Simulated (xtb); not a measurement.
**GFN2-xTB run of BSi2H6F (SMILES B[SiH](F)[SiH3])**

Wanted: a structure relaxation of BSi2H6F. 

The calculation is run with xtb 6.7.1.

3 further runs of the same task are left out: 3 set aside as unsound or not needed.

### 1 The molecule

BSi2H6F has 10 atoms, charge 0, and is taken as a singlet. As SMILES, `B[SiH](F)[SiH3]`. All atoms were displaced at random from a relaxed shape. The run starts from this shape.

Bond lengths: B1–Si2 1.960 Å, Si2–F3 1.562 Å, Si2–Si4 2.491 Å, B1–H5 1.203 Å, B1–H6 1.146 Å, Si2–H7 1.412 Å, Si4–H8 1.488 Å, Si4–H9 1.453 Å, Si4–H10 1.344 Å. Some angles: B1–Si2–F3 111.9°, B1–Si2–Si4 112.2°, F3–Si2–Si4 103.3°, B1–Si2–H7 120.9°, F3–Si2–H7 101.7°, Si4–Si2–H7 105.0°, Si2–B1–H5 118.2°, Si2–B1–H6 120.5°, Si2–Si4–H8 113.5°, Si2–Si4–H9 109.1°.

### 2 A structure relaxation at GFN2-xTB

The input, input.xyz:

```xyz
10
start
B     -0.30825     1.94783    -0.55653
Si     0.57712     0.21203    -0.77010
F      0.21747    -0.46124    -2.13253
Si    -0.19726    -1.45132     0.91477
H      0.09624     2.69050     0.29906
H     -1.19948     2.23157    -1.21926
H      1.98509     0.11111    -0.76363
H     -1.67708    -1.59795     0.96546
H      0.12114    -0.96307     2.24616
H      0.32492    -2.68851     0.85278
```

Run with:

```console
$ xtb input.xyz --gfn 2 --opt normal | tee run.log
```

The program printed:

```text
* xtb version 6.7.1
[...]
          :  # basis functions                  34          :
[...]
          :  # electrons                        24          :
[...]
          :  Hamiltonian                  GFN2-xTB          :
[...]
          :  net charge                          0          :
          :  unpaired electrons                  0          :
[...]
   *** convergence criteria satisfied after 15 iterations ***
[...]
   *** GEOMETRY OPTIMIZATION CONVERGED AFTER 9 ITERATIONS ***
[...]
   *** convergence criteria satisfied after 3 iterations ***
[...]
         ::                     SUMMARY                     ::
         :::::::::::::::::::::::::::::::::::::::::::::::::::::
         :: total energy             -12.508071923347 Eh    ::
         :: gradient norm              0.000570036943 Eh/a0 ::
         :: HOMO-LUMO gap              1.910127577432 eV    ::
         ::.................................................::
         :: SCC energy               -12.592601661036 Eh    ::
         :: -> isotropic ES            0.045192795581 Eh    ::
         :: -> anisotropic ES          0.002338973549 Eh    ::
         :: -> anisotropic XC          0.001736947920 Eh    ::
         :: -> dispersion             -0.005711641403 Eh    ::
         :: repulsion energy           0.084529737689 Eh    ::
         :: add. restraining           0.000000000000 Eh    ::
         :: total charge              -0.000000000000 e     ::
         :::::::::::::::::::::::::::::::::::::::::::::::::::::
[...]
        12        2.0000           -0.3602891              -9.8040 (HOMO)
        13                         -0.2900932              -7.8938 (LUMO)
[...]
     #   Z          covCN         q      C6AA      α(0)
     1   5 B        2.821     0.163    18.801     7.243
     2  14 Si       3.500     0.415   102.772    19.618
     3   9 F        0.704    -0.319    12.547     4.183
     4  14 Si       3.689     0.372   100.448    19.199
     5   1 H        0.939    -0.101     5.599     3.699
     6   1 H        0.939    -0.087     5.107     3.533
     7   1 H        0.916    -0.107     5.821     3.773
     8   1 H        0.917    -0.112     5.988     3.827
     9   1 H        0.917    -0.129     6.703     4.049
    10   1 H        0.918    -0.096     5.416     3.640
[...]
molecular dipole:
                 x           y           z       tot (Debye)
 q only:        0.108       0.224       0.630
   full:        0.006       0.495       0.577       1.933
molecular quadrupole (traceless):
[...]
          | TOTAL ENERGY              -12.508071923347 Eh   |
          | GRADIENT NORM               0.000570036943 Eh/α |
          | HOMO-LUMO GAP               1.910127577432 eV   |
           -------------------------------------------------
[...]
```

Standard error:

```text
normal termination of xtb
```

It took 0.096 s on 1 thread of Intel Xeon at 2.70GHz, shared host.

The path in brief:

| step | energy from the first frame kept (eV) |
| --- | --- |
| 0 | 0.0000 |
| 1 | -0.3951 |
| 2 | -0.4285 |
| 3 | -0.4419 |
| 4 | -0.4465 |
| 5 | -0.4506 |
| 6 | -0.4514 |
| 7 | -0.4517 |
| 8 | -0.4517 |

After the run. Bond lengths: B1–Si2 1.934 Å, Si2–F3 1.639 Å, Si2–Si4 2.332 Å, B1–H5 1.171 Å, B1–H6 1.170 Å, Si2–H7 1.471 Å, Si4–H8 1.467 Å, Si4–H9 1.467 Å, Si4–H10 1.464 Å. Some angles: B1–Si2–F3 111.2°, B1–Si2–Si4 113.7°, F3–Si2–Si4 104.0°, B1–Si2–H7 118.5°, F3–Si2–H7 98.7°, Si4–Si2–H7 108.8°, Si2–B1–H5 120.8°, Si2–B1–H6 122.3°, Si2–Si4–H8 112.8°, Si2–Si4–H9 110.1°.

### 3 Outcome

At GFN2-xTB:

```
                      quantity          value
       total energy at the end   -12.50807 Eh
                 dipole moment         1.93 D
                   HOMO energy       -9.80 eV
                   LUMO energy       -7.89 eV
                 HOMO–LUMO gap        1.91 eV
             dispersion energy  -15.00 kJ/mol
mean polarisability (D4 model)     72.8 bohr³
```

At the final geometry: Bond lengths: B1–Si2 1.934 Å, Si2–F3 1.639 Å, Si2–Si4 2.332 Å, B1–H5 1.171 Å, B1–H6 1.170 Å, Si2–H7 1.471 Å, Si4–H8 1.467 Å, Si4–H9 1.467 Å, Si4–H10 1.464 Å. Some angles: B1–Si2–F3 111.2°, B1–Si2–Si4 113.7°, F3–Si2–Si4 104.0°, B1–Si2–H7 118.5°, F3–Si2–H7 98.7°, Si4–Si2–H7 108.8°, Si2–B1–H5 120.8°, Si2–B1–H6 122.3°, Si2–Si4–H8 112.8°, Si2–Si4–H9 110.1°. The optimisation took 9 steps and changed the energy by -0.452 eV.
